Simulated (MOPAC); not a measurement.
# Si2F6 (hexafluorodisilane): PM6

Aim: the vertical ionisation energy of Si2F6 (hexafluorodisilane) at PM6, from 2 runs. 

Program for the calculation: MOPAC 23.2.5.

8 further runs of the same task are left out: 2 that didn't finish, 6 set aside as unsound or not needed.

### Step 1. The structure to begin with

The species is Si2F6 (8 atoms), meant as a singlet with charge 0. SMILES: `F[Si](F)(F)[Si](F)(F)F`. The shape was relaxed beforehand at PM6.

Bond lengths: F1–Si2 1.570 Å, Si2–F3 1.570 Å, Si2–F4 1.570 Å, Si2–Si5 2.010 Å, Si5–F6 1.570 Å, Si5–F7 1.570 Å, Si5–F8 1.570 Å. Some angles: F1–Si2–F3 110.7°, F1–Si2–F4 110.7°, F1–Si2–Si5 108.3°, F3–Si2–F4 110.7°, F3–Si2–Si5 108.2°, F4–Si2–Si5 108.2°, Si2–Si5–F6 108.3°, Si2–Si5–F7 108.2°, Si2–Si5–F8 108.2°, F6–Si5–F7 110.7°.

### Step 2. Vibrational wavenumbers at PM6

Input file f6si2.mop:

```
PM6 THERMO(298,398,100) FORCE THREADS=1 AUX(PRECISION=6)
job F6Si2

F      0.199839 1    -1.688069 1     1.264783 1
Si     0.684429 1    -0.738092 1     0.112715 1
F      0.787049 1    -1.520307 1    -1.244570 1
F      2.061849 1    -0.080187 1     0.479375 1
Si    -0.673989 1     0.727396 1    -0.108291 1
F     -0.790478 1     1.500124 1     1.253286 1
F     -0.180469 1     1.686120 1    -1.249290 1
F     -2.047101 1     0.069972 1    -0.491530 1
```

On the command line:

```sh
$ mopac f6si2.mop
```

f6si2.out:

```text
MOPAC v23.2.5
PM6 CALCULATION RESULTS
[...]
           Empirical Formula: F6 Si2  =     8 atoms
      MOLECULAR POINT GROUP   :   D3d
[...]
 DIPOLE           X         Y         Z       TOTAL
 POINT-CHG.    -0.001    -0.001    -0.001     0.001
 HYBRID         0.001     0.001    -0.000     0.001
 SUM           -0.000    -0.000    -0.001     0.001
          GRADIENT NORM =   0.04625
[...]
          ZERO POINT ENERGY       9.846 KCAL/MOL
[...]
 FREQUENCY            28.60         Si5 -- F 6         +16.7% (204.9%)      0.0%
[...]
 FREQUENCY           102.43         Si2 -- F 4         +17.7% ( 97.2%)      0.1%
[...]
 FREQUENCY           608.52         Si2 -- F 3         +16.0% ( 47.2%)     68.2%
[...]
 FREQUENCY           697.11         Si2 -- Si5         +28.2% ( 78.2%)    100.0%
[...]
 FREQUENCY           772.88         Si2 -- F 4         +20.2% ( 61.9%)     95.5%
[...]
 FREQUENCY           801.93         Si5 -- F 8         +19.3% ( 61.0%)     95.6%
[...]
   TEMP. (K)   PARTITION FUNCTION   H.O.F.    ENTHALPY  HEAT CAPACITY ENTROPY
                                   KCAL/MOL   CAL/MOLE    CAL/K/MOL  CAL/K/MOL
 298.00  VIB.     0.2538D+04                  4707.8315    26.2151    31.3760
         ROT.     0.8886D+05                   888.2803     2.9808    25.6246
         INT.     0.2255D+09                  5596.1118    29.1959    57.0006
         TRA.     0.2146D+28                  1480.4672     4.9680    41.3003
         TOT.                     -583.349    7076.5790    34.1639    98.3009
 298.00  VIB.     0.2538D+04                  4707.8315    26.2151    31.3760
         ROT.     0.8886D+05                   888.2803     2.9808    25.6246
[...]
           FORCE CONSTANT IN CARTESIAN COORDINATES (Millidynes/A)
    ATOM   CHEMICAL       X               Y               Z
   NUMBER   SYMBOL  FORCE CONSTANT  FORCE CONSTANT  FORCE CONSTANT
      1       F        3.381756        0.231475        0.233622
      2      Si        5.619559        5.466582        4.756743
      3       F        0.639865        2.973569        0.233419
      4       F        0.619990        1.077498        2.149366
      5      Si        5.619559        5.466582        4.756743
      6       F        0.639865        2.973569        0.233419
      7       F        3.381756        0.231475        0.233622
      8       F        0.619990        1.077498        2.149366
[...]
 * JOB ENDED NORMALLY *
[...]
```

Run time: 0.08 s. Hardware: 1 thread of Intel Xeon 6975P-C (Granite Rapids), shared host.

### Step 3. The doublet cation: the energy at PM6

Input file run.mop:

```
PM6 UHF 1SCF DOUBLET DISP CHARGE=1 AUX(PRECISION=6) T=10M THREADS=1
PM6 energy

F      0.199839 +1    -1.688069 +1     1.264783 +1
Si     0.684429 +1    -0.738092 +1     0.112715 +1
F      0.787049 +1    -1.520307 +1    -1.244570 +1
F      2.061849 +1    -0.080187 +1     0.479375 +1
Si    -0.673989 +1     0.727396 +1    -0.108291 +1
F     -0.790478 +1     1.500124 +1     1.253286 +1
F     -0.180469 +1     1.686120 +1    -1.249290 +1
F     -2.047101 +1     0.069972 +1    -0.491530 +1
```

On the command line:

```sh
$ mopac run.mop
```

run.out:

```text
MOPAC v23.2.5
PM6 CALCULATION RESULTS
[...]
           Empirical Formula: F6 Si2  =     8 atoms
      MOLECULAR POINT GROUP   :   D3d
[...]
     SCF FIELD WAS ACHIEVED
[...]
                              SUM =       -333.88604 KCAL/MOL = FINAL HEAT OF FORMATION
          TOTAL ENERGY            =      -2974.59607 EV
          ELECTRONIC ENERGY       =      -7917.15123 EV
          CORE-CORE REPULSION     =       4942.55516 EV
          COSMO AREA              =        136.18 SQUARE ANGSTROMS
          COSMO VOLUME            =        132.13 CUBIC ANGSTROMS
          IONIZATION POTENTIAL    =         16.376799 EV
          ALPHA SOMO LUMO (EV)    =        -16.377 -6.318
          BETA  SOMO LUMO (EV)    =        -20.381-10.753
          NO. OF ALPHA ELECTRONS  =         25
          NO. OF BETA  ELECTRONS  =         24
          MOLECULAR WEIGHT        =        170.1614         POINT GROUP:  D3d
[...]
                             CARTESIAN COORDINATES
   1    F        0.199839000    -1.688069000     1.264783000
   2   Si        0.684429000    -0.738092000     0.112715000
   3    F        0.787049000    -1.520307000    -1.244570000
   4    F        2.061849000    -0.080187000     0.479375000
   5   Si       -0.673989000     0.727396000    -0.108291000
   6    F       -0.790478000     1.500124000     1.253286000
   7    F       -0.180469000     1.686120000    -1.249290000
   8    F       -2.047101000     0.069972000    -0.491530000
           Empirical Formula: F6 Si2  =     8 atoms
      MOLECULAR POINT GROUP   :   D3d
[...]
              NET ATOMIC CHARGES AND DIPOLE CONTRIBUTIONS
  ATOM NO.   TYPE          CHARGE      No. of ELECS.   s-Pop       p-Pop       d-Pop
    1          F          -0.229539        7.2295     1.93211     5.29743
    2         Si           1.188635        2.8114     0.83514     0.74693     1.22930
    3          F          -0.229547        7.2295     1.93211     5.29744
    4          F          -0.229553        7.2296     1.93211     5.29745
    5         Si           1.188616        2.8114     0.83514     0.74693     1.22932
    6          F          -0.229550        7.2295     1.93211     5.29744
    7          F          -0.229545        7.2295     1.93211     5.29744
    8          F          -0.229517        7.2295     1.93210     5.29741
 DIPOLE           X         Y         Z       TOTAL
 POINT-CHG.     0.001     0.000     0.002     0.002
 HYBRID         0.000    -0.000     0.000     0.000
 SUM            0.001     0.000     0.002     0.002
[...]
                    (S**2)  =    0.751177
[...]
 * JOB ENDED NORMALLY *
[...]
```

Wall time 0.04 s (1 thread of Intel Xeon 6975P-C (Granite Rapids), shared host).

### Step 4. Summary of results

Level: PM6.

| quantity | value |
| --- | --- |
| run 2, PM6: heat of formation | -583.3 kcal/mol |
| doublet cation: total energy | -109.31439 Eh |
| doublet cation: HOMO energy (over α and β) | -16.38 eV |
| doublet cation: heat of formation | -333.9 kcal/mol |
| doublet cation: ⟨S²⟩ | 0.751 |
| vertical ionisation energy (to the doublet cation) | 10.818 eV |

**Reading.** Removing an electron at fixed nuclei costs 10.82 eV (1044 kJ/mol).
